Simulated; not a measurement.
# SrHfN2 (II-IV-N2 ordering on rocksalt lattice): optics runs under varied settings, part 2 of 2

Which of these optics inputs for SrHfN2 (II-IV-N2 ordering on rocksalt lattice) end well? Each is run as it stands.

Plane waves, PAW; the settings change from run to run, as each input shows; no spin-orbit coupling unless a run is so named.

**4. Run 3**

input.yaml

```yaml
crystal:
  lattice:
    - [1.6705994971, 0.9645210694, 5.9037522558]
    - [-1.6705994971, 0.9645210694, 5.9037522558]
    - [0.0, -1.9290421387, 5.9037522558]
  atoms:
    - { symbol: Sr, position: [1.0, 0.0, 0.0] }
    - { symbol: Hf, position: [0.5, 0.5, 0.5] }
    - { symbol: "N", position: [0.2328027149, 0.2328027149, 0.2328027149] }
    - { symbol: "N", position: [0.7671972851, 0.7671972851, 0.7671972851] }
kpoints:
  mp_grid: { grid: [6, 6, 6] }
hamiltonian:
  xc: pbesol
scf:
  occupations: { method: fixed }
output:
  optics:
    e_range: [0, 15]
    de: 0.05
    sigma: 0.03
    scissors: 0
    scheme: fermi_dirac
    bands: { spectra_wanted_up_to: 15 }
    kdotp_interpolation: "off"
```

Launch:

```sh
$ dft run input.yaml --threads 4 --pin off --max-ram 3686MiB --backend cpu --events-out ev --progress --plain --runs-dir out
```

What it wrote:

```text
Warning: RAYON_NUM_THREADS=4 ignored (pool sized by the plan → 4); use --threads N
basis.fft_grid_basis auto: the FFT boxes are laid along the combinations [[1, 0, -1], [0, 1, -1], [0, 0, 1]] of the cell's own vectors, 3.341, 3.341 and 6.211 Å long. The dense box has 24×24×45 points. Along the cell's own vectors, as sized, it would have 45×45×45, 3.52 times as many. Of the 12 symmetry operations that the crystal satisfies within crystal.symmetry.tolerance (time reversal apart; of a slab, those that keep its plane) the dense box along the cell's own vectors carries 12, and the one as laid loses 8 of those. basis.fft_grid_basis: typed keeps the cell's own vectors: state it where this run's energies or levels are differenced outside the engine with another run's, or held beside a run that keeps those vectors.
Engine: dft, aarch64-unknown-linux-gnu
Pseudopotentials: kind: paw
Pseudopotential: Sr, paw, valence charge 10, recommended cutoff 420 eV (normal), Sr.paw
Pseudopotential: Hf, paw, valence charge 26, recommended cutoff 420 eV (normal), Hf.paw
Pseudopotential: N, paw, valence charge 5, recommended cutoff 420 eV (normal), N.paw
Functional definition: PBEsol
  exchange = pbesol_x
  correlation = pbesol_c
Crystal: 4 atoms, lattice volume = 57.077 Å³
Basis set: ecut = 420 eV, 1117 PW (Γ), FFT grids on a1−a3, a2−a3, a3
Bands: 28, of which v1, the nominal top of the filled ones, is band 23 counted from 1 (22 counted from 0)
Symmetry: 12 space group operations
Space group: R-3m (ITA 166), of the structure as read, at distance tolerance 3.9e-5 Å
k-points: 32 of 216
Non-local potential: Sr, projectors of the file, l = 0: 3, l = 1: 2, l = 2: 2
Non-local potential: Hf, projectors of the file, l = 0: 3, l = 1: 2, l = 2: 2, l = 3: 3
Non-local potential: N, projectors of the file, l = 0: 2, l = 1: 2, l = 2: 1
PAW form: soft (Blöchl's): semilocal exchange-correlation on the pseudo side does not see the compensation charge
PAW frozen core: Sr, regenerated for the run's functional, and the local potential with it (the file was generated under x = pbe(κ = 0.804, μ = 0.2195149727645171), c = pbe(β = 0.06672455060314922))
PAW frozen core: Hf, regenerated for the run's functional, and the local potential with it (the file was generated under x = pbe(κ = 0.804, μ = 0.2195149727645171), c = pbe(β = 0.06672455060314922))
PAW frozen core: N, regenerated for the run's functional, and the local potential with it (the file was generated under x = pbe(κ = 0.804, μ = 0.2195149727645171), c = pbe(β = 0.06672455060314922))
PAW one-centre angular grid: Sr, 110 points (default); XC on 64 Gauss nodes
PAW one-centre angular grid: Hf, 590 points (default); XC on 64 Gauss nodes
PAW one-centre angular grid: N, 110 points (default); XC on 64 Gauss nodes
Initial density: superposition of atomic densities (neutral atoms: chi_scale 0, normalization atom), corrected by the library's trained network
Initial wavefunctions: pseudopotential atomic-orbital guess
Functional: x = pbesol(κ = 0.804, μ = 0.12345679012345678), c = pbesol(β = 0.046)
SCF iter   1: F=—  HF=-19853.162866 eV  |F-HF|=—  |Δ(HF+E_count)|=         —  Δρ=1.32e-2  dr2=1.21e-1  ethr=1.77e-3  ⟨swp⟩=5.0  Hψ=3573  notcnv=0  defer=79
preconditioner: auto → Resta (q_TF=auto, 2.632 Å⁻¹)  ε∞=4.8  [insulator: Δε(μ)=0.422 eV  Ē_g=16.314 eV  n_scr=22 (ndim 8)  ℏωp=31.9 eV  f_vac=0.000  ε∞_Penn≈4.8]
SCF iter   2: F=—  HF=-19853.138233 eV  |F-HF|=—  |Δ(HF+E_count)|=   2.46e-2  Δρ=2.98e-3  dr2=5.45e-3  ethr=2.63e-4  ⟨swp⟩=2.1  Hψ=1548  notcnv=0  defer=92
SCF iter   3: F=—  HF=-19853.137286 eV  |F-HF|=—  |Δ(HF+E_count)|=   9.47e-4  Δρ=1.18e-3  dr2=1.07e-3  ethr=1.19e-5  ⟨swp⟩=2.0  Hψ=1414  notcnv=0  defer=92
SCF iter   4: F=—  HF=-19853.137168 eV  |F-HF|=—  |Δ(HF+E_count)|=   1.17e-4  Δρ=3.88e-4  dr2=8.83e-5  ethr=2.33e-6  ⟨swp⟩=2.0  Hψ=1322  notcnv=0  defer=91
SCF iter   5: F=—  HF=-19853.137107 eV  |F-HF|=—  |Δ(HF+E_count)|=   6.17e-5  Δρ=1.67e-4  dr2=1.30e-5  ethr=1.92e-7  ⟨swp⟩=2.0  Hψ=1600  notcnv=0  defer=65
SCF iter   6: F=—  HF=-19853.137102 eV  |F-HF|=—  |Δ(HF+E_count)|=   4.66e-6  Δρ=4.94e-5  dr2=3.44e-6  ethr=2.82e-8  ⟨swp⟩=2.0  Hψ=1056  notcnv=0  defer=39
SCF iter   7: F=—  HF=-19853.137101 eV  |F-HF|=—  |Δ(HF+E_count)|=   1.24e-6  Δρ=1.28e-5  dr2=1.33e-7  ethr=7.48e-9  ⟨swp⟩=2.4  Hψ=1241  notcnv=0  defer=33
SCF iter   8: F=—  HF=-19853.137101 eV  |F-HF|=—  |Δ(HF+E_count)|=   2.66e-8  Δρ=2.50e-6  dr2=4.57e-9  ethr=2.88e-10  ⟨swp⟩=2.0  Hψ=1565  notcnv=0  defer=33
SCF iter   9: F=—  HF=-19853.137101 eV  |F-HF|=—  |Δ(HF+E_count)|=  7.49e-10  Δρ=7.69e-7  dr2=5.64e-10  ethr=9.93e-12  ⟨swp⟩=2.7  Hψ=1661  notcnv=0  defer=33
SCF iter  10: F=—  HF=-19853.137101 eV  |F-HF|=—  |Δ(HF+E_count)|=  7.28e-11  Δρ=1.78e-7  dr2=2.25e-11  ethr=1.23e-12  ⟨swp⟩=2.0  Hψ=1052  notcnv=0  defer=33
SCF iter  11: F=-19853.137101 eV  HF=-19853.137101 eV  |F-HF|=0.00e0  |Δ(HF+E_count)|=  1.09e-11  Δρ=2.47e-8  dr2=2.41e-13  ethr=1.00e-12  ⟨swp⟩=10.2  Hψ=3645  notcnv=0
SCF 1 converged in 11 iterations: F = -19853.137101 eV  dr2 = 2.41e-13
NSCF: frozen V_eff on 32 k-points
NSCF: frozen V_eff on 1 k-points
NSCF: frozen V_eff on 1 k-points
NSCF: frozen V_eff on 1 k-points
SCF converged after 11 iterations
Free energy (F): -19853.137101 eV
Harris-Foulkes:  -19853.137101 eV  (|F-HF|=0.00e0)
Internal energy: -19853.137101 eV  (E = F + TS)
E sigma→0 (E₀):  -19853.137101 eV
Fermi energy:    14.414805 eV
--- Per-component energies (eV) ---
  E_band       = -32.258193
  E_kinetic    = 928.103858
  E_local      = -7541.352052  (includes V_loc(G=0)·N_el)
  E_nonlocal   = -943.367537
  E_hartree    = 3381.990743
  E_xc         = -590.227210
  E_vxc        = -582.001856  (∫ρ·V_xc dr)
  E_paw        = -9695.209919  (= ΣΔE_a)
  E_vpaw       = 1342.377726  (= ΣTr[D̂ρ^β])
  E_aug_tail   = 0.000178  (compensation charges beyond the density's cutoff)
  E_ewald      = -5394.516799
  E_core_change = 1.441637  (= ΣΔE_core)
  E_smearing   = -0.000000  (= −TS)
  E_closure    = 0.000000  (closes the sum)
  Σ components = -19853.137101   (vs F -19853.137101, Δ=0.00e0)
--- Band table (eV; the first three rows and the last of 32) ---
  k-point 0: bands = ["-46.6766", "-19.3856", "-15.5048", "-15.1567", "-15.1567", "-1.9561", "-0.8681", "-0.8681", "0.5889", "2.7568", "3.3835", "3.4048", "3.4048", "3.4190", "3.4190", "3.4710", "3.9007", "9.8317", "11.4616", "11.4616", "14.2101", "14.4148", "14.4148", "16.7059", "17.4033", "17.4033", "17.9605", "19.8103"]
  k-point 1: bands = ["-46.6711", "-19.3323", "-15.4801", "-15.2793", "-15.1827", "-1.8316", "-1.4036", "-0.9580", "1.1114", "2.6033", "3.3889", "3.4113", "3.4119", "3.4173", "3.4174", "3.4589", "3.7168", "10.4055", "11.5192", "11.7125", "12.7704", "13.8522", "13.9051", "16.8841", "17.7370", "18.3069", "18.7056", "19.2151"]
  k-point 2: bands = ["-46.6601", "-19.2230", "-15.5174", "-15.4280", "-15.2343", "-2.2434", "-1.5150", "-1.1312", "1.8593", "2.2824", "3.3972", "3.3983", "3.4126", "3.4255", "3.4391", "3.4612", "3.5589", "10.6158", "11.1922", "12.0539", "12.0806", "13.2781", "13.3599", "16.4681", "17.5286", "19.3703", "19.5362", "20.4684"]
  k-point 31: bands = ["-46.6766", "-19.3888", "-15.4957", "-15.1567", "-15.1567", "-2.2171", "-0.8687", "-0.8687", "1.6513", "2.0851", "3.3833", "3.4040", "3.4040", "3.4187", "3.4187", "3.4710", "3.6094", "10.9222", "11.6301", "11.6301", "12.4007", "13.9523", "13.9523", "17.3965", "17.7749", "17.7749", "17.8917", "19.9955"]
```

Run time: 17 s. Hardware: 4 threads of Arm Neoverse V1, shared host; peak memory 0.46 GiB.

optics.tsv begins:

```
# eps_inf(xx yy zz) = 15.266707 15.266707 14.128676
# eps_inf_bands = all
# eps_inf_summed_bands(xx yy zz) = 15.189618 15.189618 14.050897
# eps_inf_completed(xx yy zz) = 15.266707 15.266707 14.128676
# eps_inf_relative_error = 0.2374
# f_sum_n_eff(xx yy zz) = 27.049315 27.049315 26.748453 of n_electrons = 46.000000
# n_bands = 48
# n_bands_set_by = photon_energy
# valid_up_to_ev = 24.312053
# least_direct_gap_ev = 7.806557e-1 at k(fractional) = 0.000000 -0.500000 -0.500000, k_point = 12, channel = 0, bands = 22 23 (counted from 0)
```

The dielectric function from optics.tsv (yy equals xx), one row in 19 (narrow peaks fall between the rows):

```tsv
E (eV)	ε₂ xx	ε₂ zz	ε₁ xx	ε₁ zz
0.45	0.00	0.00	16.72	16.70
1.40	20.48	0.24	24.93	3.41
2.35	7.96	2.37	23.61	16.64
3.30	7.85	1.45	6.74	3.12
4.25	6.42	5.79	5.60	4.91
5.20	4.35	4.10	5.63	8.04
6.15	3.62	3.94	4.60	6.42
7.10	9.97	10.19	6.92	6.17
8.05	7.99	7.22	3.98	2.44
9.00	5.28	8.65	-3.15	0.30
9.95	2.37	2.99	-1.84	-2.70
10.90	1.42	2.35	-1.65	-4.14
11.85	1.63	0.77	-1.40	-1.25
12.80	0.93	0.82	-0.10	-0.12
13.75	1.99	0.92	1.06	-0.06
14.70	1.29	1.18	-0.09	0.46
```

Tallest peaks of ε₂ (mean of the periodic axes): 19.8 at 0.80 eV, 15.9 at 0.90 eV, 24.4 at 2.45 eV.

**5. Summary**

The summary covers parts 1 to 2.

| run | settings | ended | result | fault | time |
| --- | --- | --- | --- | --- | --- |
| 1 | LDA, 6×6×6, fermi-dirac width 0.05 eV, scissors 1.5 eV | ended, no usable result |  | the energy step is wider than the whole range | 62 s |
| 2 | LDA, 8×8×8, fermi-dirac width 0.15 eV, scissors 1 eV | converged | ε∞ 10.13 (xx, yy), 9.26 (zz); tallest peak of ε₂: 8.4 at 8.90 eV (the range starts at 2.0 eV, above the onset) |  | 17 s |
| 3 | PBEsol, 6×6×6, fermi-dirac width 0.03 eV, scissors 0 eV | converged | ε∞ 15.27 (xx, yy), 14.13 (zz); tallest peak of ε₂: 24.4 at 2.45 eV |  | 17 s |

In words: 1 ended, no usable result, 2 converged. Among the runs without a faulty setting ε∞ spans 9.84 (LDA, scissors 1 eV) to 14.89 (PBEsol, scissors 0 eV); meshes, bands summed and other settings differ too, as the inputs show. These numbers test the settings; they aren't properties of the solid.
